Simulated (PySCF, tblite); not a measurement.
# C₈H₁₀AlN: geometry, infrared bands and NMR shifts

Wanted: the infrared bands and NMR shifts of C₈H₁₀AlN (`CC#Cc1ccc[n+]([AlH3-])c1`), by calculation.

Programs: tblite 0.8.0 and PySCF 2.14.0, with density-fitted response routines of our own. Each step states its level of theory. These are calculated values for one molecule in the gas phase, unless marked as measured. Atoms count from 0, in the outputs and in this text.

**1. The starting structure**

20 atoms, charge 0, multiplicity 1; geometry from: force field or distance geometry start.

Bonds of the start (Å): C0–C1 1.49, C1–C2 1.19, C2–C3 1.46, C3–C4 1.37, C4–C5 1.41, C5–C6 1.39, C6–N7 1.35, N7–Al8 1.92, N7–C9 1.35, C9–C3 1.40, C0–H10 1.12, C0–H11 1.10, C0–H12 1.10, C4–H13 1.09, C5–H14 1.09, C6–H15 1.06, Al8–H16 1.59, Al8–H17 1.60, Al8–H18 1.60, C9–H19 1.09.

**2. Geometry optimisation with GFN2-xTB**

The job: settings as JSON, then the geometry in Å.

```
{"job": {"kind": "relax", "xc": "GFN2-xTB", "basis": "xTB"}, "charge": 0, "multiplicity": 1}
C      4.229800    -0.876200     0.925000
C      2.881200    -0.419700     0.495400
C      1.794500    -0.059900     0.172300
C      0.472200     0.389500    -0.255500
C      0.328900     1.481000    -1.071100
C     -0.984400     1.829900    -1.429400
C     -2.058800     1.092000    -0.949900
N     -1.850200     0.034100    -0.137100
Al    -3.284100    -1.038100     0.557500
C     -0.611800    -0.344800     0.226100
H      4.401800    -1.932100     0.579700
H      4.359600    -0.768900     2.009500
H      4.980400    -0.283800     0.371500
H      1.180000     2.050000    -1.448100
H     -1.196100     2.683900    -2.069900
H     -3.060200     1.352800    -1.197500
H     -2.921700    -2.584200     0.558900
H     -4.629000    -0.794300    -0.282400
H     -3.590200    -0.601500     2.063800
H     -0.447100    -1.199000     0.878200
```

Launch:

```bash
OMP_NUM_THREADS=1 python probes_run.py task.json out
```

One launch serves the whole session: the jobs run in the order shown.

Log:

```text
step      E/eV     max force
  0    -712.05271    2.901
  1    -712.13043    6.493
  2    -712.38717    1.339
  3    -712.48348    0.948
  4    -712.54659    0.525
  5    -712.57461    0.337
  6    -712.58843    0.261
  7    -712.60187    0.328
  8    -712.60967    0.273
  9    -712.61614    0.170
 10    -712.62246    0.198
 11    -712.63035    0.219
 12    -712.63883    0.222
 13    -712.64754    0.247
 14    -712.65473    0.208
 15    -712.65886    0.144
 16    -712.66053    0.105
 17    -712.66115    0.049
 18    -712.66149    0.040
 19    -712.66175    0.036
 20    -712.66197    0.034
 21    -712.66216    0.028
 22    -712.66232    0.027
 23    -712.66243    0.023
 24    -712.66251    0.025
 25    -712.66258    0.027
 26    -712.66267    0.021
 27    -712.66277    0.031
 28    -712.66288    0.032
 29    -712.66302    0.032
 30    -712.66313    0.033
 31    -712.66322    0.020
 32    -712.66330    0.023
 33    -712.66339    0.025
 34    -712.66349    0.032
 35    -712.66359    0.033
 36    -712.66368    0.022
 37    -712.66377    0.030
 38    -712.66390    0.039
 39    -712.66407    0.037
 40    -712.66423    0.035
 41    -712.66437    0.028
 42    -712.66452    0.034
 43    -712.66472    0.045
 44    -712.66497    0.046
 45    -712.66521    0.031
 46    -712.66537    0.027
 47    -712.66550    0.026
 48    -712.66562    0.025
 49    -712.66575    0.030
 50    -712.66585    0.027
 51    -712.66592    0.015
 52    -712.66597    0.019
 53    -712.66601    0.021
 54    -712.66607    0.030
 55    -712.66612    0.027
 56    -712.66618    0.026
 57    -712.66625    0.031
 58    -712.66634    0.029
 59    -712.66649    0.050
 60    -712.66673    0.063
 61    -712.66704    0.057
 62    -712.66733    0.041
 63    -712.66750    0.028
 64    -712.66759    0.034
 65    -712.66768    0.033
 66    -712.66781    0.034
 67    -712.66797    0.033
 68    -712.66813    0.034
 69    -712.66830    0.032
 70    -712.66850    0.033
 71    -712.66876    0.041
 72    -712.66898    0.038
 73    -712.66918    0.033
 74    -712.66933    0.028
 75    -712.66955    0.032
 76    -712.66972    0.033
 77    -712.66991    0.033
 78    -712.67003    0.030
 79    -712.67016    0.032
 80    -712.67028    0.033
 81    -712.67038    0.019
 82    -712.67044    0.014
 83    -712.67048    0.017
 84    -712.67051    0.020
 85    -712.67056    0.019
 86    -712.67064    0.022
 87    -712.67074    0.023
 88    -712.67086    0.032
 89    -712.67103    0.037
 90    -712.67120    0.028
 91    -712.67136    0.026
 92    -712.67157    0.034
 93    -712.67184    0.045
 94    -712.67219    0.057
 95    -712.67251    0.039
 96    -712.67272    0.022
 97    -712.67284    0.024
 98    -712.67303    0.028
 99    -712.67319    0.026
100    -712.67332    0.032
101    -712.67341    0.025
102    -712.67349    0.017
103    -712.67354    0.016
104    -712.67358    0.016
105    -712.67362    0.025
106    -712.67367    0.063
107    -712.67376    0.030
108    -712.67385    0.047
109    -712.67392    0.029
110    -712.67395    0.013
111    -712.67398    0.024
112    -712.67402    0.025
113    -712.67404    0.013
114    -712.67405    0.010
115    -712.67407    0.016
116    -712.67408    0.016
117    -712.67409    0.008
```

Hardware: 1 thread of Arm Neoverse N1, shared host.

Relaxation path: (not every step is listed)

| step | energy from step 0 (eV) | largest force (eV/Å) |
| --- | --- | --- |
| 0 | 0.0000 | 2.9013 |
| 1 | -0.0777 | 6.4932 |
| 2 | -0.3345 | 1.3392 |
| 3 | -0.4308 | 0.9476 |
| 4 | -0.4939 | 0.5250 |
| 5 | -0.5219 | 0.3368 |
| 6 | -0.5357 | 0.2615 |
| 7 | -0.5492 | 0.3278 |
| 8 | -0.5570 | 0.2735 |
| 18 | -0.6088 | 0.0401 |
| 28 | -0.6102 | 0.0316 |
| 38 | -0.6112 | 0.0389 |
| 48 | -0.6129 | 0.0249 |
| 58 | -0.6136 | 0.0286 |
| 68 | -0.6154 | 0.0340 |
| 78 | -0.6173 | 0.0296 |
| 88 | -0.6181 | 0.0318 |
| 98 | -0.6203 | 0.0282 |
| 108 | -0.6211 | 0.0468 |
| 112 | -0.6213 | 0.0254 |
| 113 | -0.6213 | 0.0132 |
| 114 | -0.6213 | 0.0104 |
| 115 | -0.6214 | 0.0157 |
| 116 | -0.6214 | 0.0158 |
| 117 | -0.6214 | 0.0079 |

Close pairs (by a distance rule), those that changed most:

| bond | before (Å) | after (Å) | change (Å) |
| --- | --- | --- | --- |
| N7–Al8 | 1.920 | 1.992 | +0.071 |
| C2–C3 | 1.461 | 1.412 | -0.049 |
| C0–C1 | 1.487 | 1.440 | -0.047 |
| C0–H10 | 1.124 | 1.090 | -0.035 |
| Al8–H17 | 1.604 | 1.573 | -0.031 |
| C3–C4 | 1.370 | 1.400 | +0.030 |
| C6–N7 | 1.350 | 1.324 | -0.026 |
| N7–C9 | 1.345 | 1.319 | -0.026 |

The next job starts from the end point, and lists it.

**3. Vibrational analysis with GFN2-xTB**

The job: settings as JSON, then the geometry in Å.

```
{"job": {"kind": "ir", "xc": "GFN2-xTB", "basis": "xTB"}, "charge": 0, "multiplicity": 1}
C      4.144072    -0.841739     0.964192
C      2.839531    -0.425204     0.517418
C      1.746172    -0.081198     0.150279
C      0.462411     0.333871    -0.266532
C      0.288270     1.429105    -1.121024
C     -0.992313     1.803995    -1.485351
C     -2.066874     1.080134    -0.993111
N     -1.896923     0.041412    -0.189694
Al    -3.275234    -1.110344     0.671135
C     -0.683049    -0.329877     0.169396
H      4.305450    -1.888543     0.708573
H      4.213903    -0.729656     2.045927
H      4.916552    -0.235524     0.492405
H      1.151498     1.967741    -1.483123
H     -1.156708     2.646542    -2.138479
H     -3.094116     1.315698    -1.232162
H     -2.784053    -2.506811     0.122376
H     -4.572267    -0.463746     0.059121
H     -2.907372    -0.806333     2.176269
H     -0.644100    -1.188846     0.829349
```

Log:

```text
mode    cm-1     km/mol
  1       4.5      0.26
  2      56.8      2.61
  3      58.9      1.34
  4      83.2      0.91
  5     112.5      1.09
  6     121.2      0.80
  7     242.3      1.78
  8     264.7      0.75
  9     279.8      0.44
 10     325.7      0.08
 11     369.8      0.70
 12     400.6      2.09
 13     442.4      8.87
 14     449.1     25.24
 15     453.2      4.81
 16     506.6      1.68
 17     626.0      0.76
 18     678.3      3.90
 19     739.6    109.58
 20     755.4    479.58
 21     769.6    298.38
 22     779.8    686.80
 23     785.2     20.64
 24     889.2      0.08
 25     906.3      0.09
 26     927.4      0.08
 27     991.0     46.35
 28    1011.3     11.50
 29    1022.2     12.48
 30    1049.0     23.92
 31    1093.1      4.56
 32    1128.3     11.14
 33    1175.5      4.18
 34    1239.3      1.25
 35    1301.3      5.85
 36    1310.4     10.67
 37    1383.2     13.34
 38    1399.7      6.63
 39    1440.7      8.06
 40    1440.9      8.74
 41    1454.2     13.84
 42    1553.8     33.10
 43    1576.4     16.71
 44    1620.4    457.13
 45    1634.1    146.49
 46    1653.3    326.28
 47    2368.5    235.86
 48    3007.0     11.18
 49    3010.2     12.78
 50    3015.1     18.55
 51    3029.8      6.22
 52    3074.7      0.94
 53    3090.8      8.23
 54    3105.6     15.81
```

The strongest bands and the atoms that carry them (share of the mass-weighted mode):

| cm⁻¹ | km/mol | atoms |
| --- | --- | --- |
| 740 | 109.6 | N7 15 %, C0 12 %, C6 12 %, C3 11 % |
| 755 | 479.6 | H18 38 %, H16 37 % |
| 770 | 298.4 | H17 59 %, H18 19 %, H16 14 % |
| 780 | 686.8 | H16 38 %, H18 30 %, H17 18 % |
| 1620 | 457.1 | H16 48 %, H18 48 % |
| 1634 | 146.5 | H18 49 %, H16 49 % |
| 1653 | 326.3 | H17 96 % |
| 2368 | 235.9 | C1 50 %, C2 49 % |

**4. NMR shieldings: PBE0/pcSseg-1**

Same as in step 3 but for these lines:

```diff
@@ -1,2 +1,2 @@
-{"job": {"kind": "ir", "xc": "GFN2-xTB", "basis": "xTB"}, "charge": 0, "multiplicity": 1}
+{"job": {"kind": "nmr", "xc": "PBE0", "basis": "pcSseg-1"}, "charge": 0, "multiplicity": 1}
 C      4.144072    -0.841739     0.964192
```

Method: GIAO PBE0/pcSseg-1 NMR shielding, non-relativistic, gas phase.

Log:

```text
coarse grid: 17576 points
cycle   1  E = -607.2821074681  dE =  1.606e+00  |g| = 3.712e-01  |ddm| = 4.552e+00
cycle   2  E = -607.2945261766  dE = -1.242e-02  |g| = 3.275e-01  |ddm| = 9.067e-01
cycle   3  E = -607.3207281461  dE = -2.620e-02  |g| = 1.028e-01  |ddm| = 4.550e-01
cycle   4  E = -607.3229044314  dE = -2.176e-03  |g| = 5.390e-02  |ddm| = 1.366e-01
cycle   5  E = -607.3235676091  dE = -6.632e-04  |g| = 1.603e-02  |ddm| = 5.178e-02
cycle   6  E = -607.3236240469  dE = -5.644e-05  |g| = 5.226e-03  |ddm| = 1.767e-02
cycle   7  E = -607.3236301049  dE = -6.058e-06  |g| = 2.002e-03  |ddm| = 5.850e-03
final grid: 166272 points
cycle   8  E = -607.3809525371  dE = -3.317e-05  |g| = 8.260e-03  |ddm| = 8.578e-02
cycle   9  E = -607.3809339251  dE =  1.861e-05  |g| = 1.229e-02  |ddm| = 1.954e-02
cycle  10  E = -607.3809679948  dE = -3.407e-05  |g| = 2.394e-03  |ddm| = 1.170e-02
cycle  11  E = -607.3809694568  dE = -1.462e-06  |g| = 4.900e-04  |ddm| = 2.706e-03
cycle  12  E = -607.3809695046  dE = -4.783e-08  |g| = 2.217e-04  |ddm| = 5.858e-04
cycle  13  E = -607.3809695159  dE = -1.125e-08  |g| = 5.882e-05  |ddm| = 2.180e-04
cycle  14  E = -607.3809695166  dE = -7.699e-10  |g| = 1.771e-05  |ddm| = 7.087e-05
converged SCF energy = -607.3809695166

GIAO shielding tensors (ppm)
atom      isotropic    diamagn.    paramagn.     s11        s22        s33       span
  0 C      181.165     255.109     -73.944    173.793    174.332    195.370     21.577
  1 C       80.654     269.318    -188.664     10.752     15.918    215.293    204.541
  2 C      105.115     246.188    -141.073     13.820     21.821    279.703    265.883
  3 C       59.944     265.524    -205.580    -41.045     48.179    172.698    213.743
  4 C       36.775     249.811    -213.035    -73.307     10.875    172.758    246.065
  5 C       56.951     259.040    -202.089    -53.961     45.601    179.215    233.176
  6 C       37.298     247.729    -210.431    -63.258     19.146    156.006    219.264
  7 N      -17.742     332.002    -349.744   -188.504   -142.775    278.053    466.556
  8 Al     416.853     795.021    -378.168    389.780    416.734    444.045     54.265
  9 C       26.218     255.105    -228.887    -73.085      7.204    144.536    217.621
 10 H       29.299      29.058       0.241     24.295     27.508     36.093     11.798
 11 H       29.284      29.153       0.131     24.317     27.504     36.030     11.713
 12 H       29.374      27.332       2.042     24.104     27.725     36.293     12.189
 13 H       23.558      32.670      -9.112     20.329     22.188     28.156      7.827
 14 H       24.068      29.800      -5.731     21.113     24.066     27.026      5.913
 15 H       22.904      29.455      -6.551     18.403     23.125     27.185      8.783
 16 H       27.100      29.592      -2.492     23.742     26.830     30.729      6.987
 17 H       27.313      29.506      -2.193     23.507     26.920     31.512      8.004
 18 H       27.127      29.607      -2.480     23.790     26.776     30.815      7.025
 19 H       22.379      33.877     -11.498     16.841     20.119     30.176     13.336
```

It took 1.7 min on 1 thread of Arm Neoverse N1, shared host; peak memory 1.1 GiB.

Shifts follow as δ = σ(reference) − σ, with reference shieldings (ppm) from runs at the same level and on the same kind of geometry: 1H TMS 31.72, 13C TMS 186.9, 15N NH3 267.7, 27Al AlH4- 490.0. The references are single molecules in the gas phase, so shifts against H2O, NH3, PH3, H3PO4 or CFCl3 are not on the usual liquid scales and can be off by tens of ppm. Shifts against hydride references such as AlH4− lie on their own scale. Atoms listed in one row are averaged.

| atoms | environment | σ (ppm) | δ (ppm) |
| --- | --- | --- | --- |
| C9 | aromatic CH next to a ring nitrogen | 26.2 | 160.7 |
| C4 | aromatic CH | 36.8 | 150.1 |
| C6 | aromatic CH next to a ring nitrogen | 37.3 | 149.6 |
| C5 | aromatic CH | 57.0 | 130.0 |
| C3 | substituted aromatic carbon | 59.9 | 127.0 |
| C1 | alkyne carbon | 80.7 | 106.3 |
| C2 | alkyne carbon | 105.1 | 81.8 |
| C0 | propargylic methyl carbon | 181.2 | 5.8 |
| H19 | hydrogen on an aromatic CH next to a ring nitrogen | 22.38 | 9.34 |
| H15 | hydrogen on an aromatic CH next to a ring nitrogen | 22.90 | 8.81 |
| H13 | hydrogen on an aromatic CH | 23.56 | 8.16 |
| H14 | hydrogen on an aromatic CH | 24.07 | 7.65 |
| H16, H17, H18 | hydrogen on an aluminium bonded to N | 27.18 | 4.54 |
| H10, H11, H12 | hydrogen on a propargylic methyl carbon | 29.32 | 2.40 |
| N7 | donor nitrogen of a Lewis adduct | -17.7 | 285.5 |
| Al8 | aluminium bonded to N, 3 H | 416.9 | 73.1 |

The run also stored atomic charges by several schemes (e):

| atoms | Mulliken | IAO | Hirshfeld | ESP fit |
| --- | --- | --- | --- | --- |
| C0 | -0.19 | -0.44 | -0.09 | -0.56 |
| C1 | -0.26 | 0.00 | -0.02 | 0.36 |
| C2 | 0.29 | -0.09 | -0.07 | -0.62 |
| C3 | -0.54 | -0.02 | 0.02 | 0.35 |
| C4 | 0.09 | -0.10 | -0.01 | -0.10 |
| C5 | -0.18 | -0.16 | -0.03 | -0.29 |
| C6 | 0.29 | 0.00 | 0.06 | 0.11 |
| N7 | -0.69 | -0.21 | -0.05 | -0.25 |
| Al8 | 0.69 | 0.44 | 0.27 | 0.72 |
| C9 | 0.41 | 0.03 | 0.06 | 0.09 |

Mayer bond orders: C0–C1 1.25, C1–C2 2.25, C2–C3 0.99, C3–C4 1.39, C4–C5 1.44, C5–C6 1.40, C6–N7 1.32, N7–Al8 0.35, N7–C9 1.26, C9–C3 1.42.

Ring of atoms C3, C4, C5, C6, N7, C9: NICS(0) -7.2, NICS(1) -10.3, NICS(1)zz -25.4 ppm (means of both faces).

**5. What came out**

| quantity | value |
| --- | --- |
| strongest single infrared mode (GFN2-xTB) | 780 cm⁻¹, 687 km/mol |
| zero-point energy (GFN2-xTB) | 88.9 kcal/mol |
| 13C shifts against TMS (PBE0/pcSseg-1) | 160.7, 150.1, 149.6, 130.0, 127.0, 106.3, 81.8, 5.8 ppm |
| 1H shifts against TMS (PBE0/pcSseg-1, means over atoms taken as alike) | 9.34, 8.81, 8.16, 7.65, 4.54, 2.40 ppm |
| 15N shifts against NH3 (PBE0/pcSseg-1) | 285.5 ppm |
| 27Al shifts against AlH4- (PBE0/pcSseg-1) | 73.1 ppm |

The optimisation took 117 steps and gained 0.621 eV; among the close pairs (by a distance rule), N7–Al8 changed most, from 1.920 to 1.992 Å. No mode is imaginary among the 54: a minimum at this level. The strongest single mode, at 780 cm⁻¹, is carried by H16, H18, H17. GFN2-xTB is a fitted tight-binding method: band positions and strengths are rough. Its intensities can rank the bands wrongly. At PBE0/pcSseg-1: Shielding is most anisotropic at N7 (span 467 ppm, paramagnetic term -350 ppm). NICS(1)zz of -25 ppm above the planar ring from C3 marks a diatropic (aromatic) ring current.
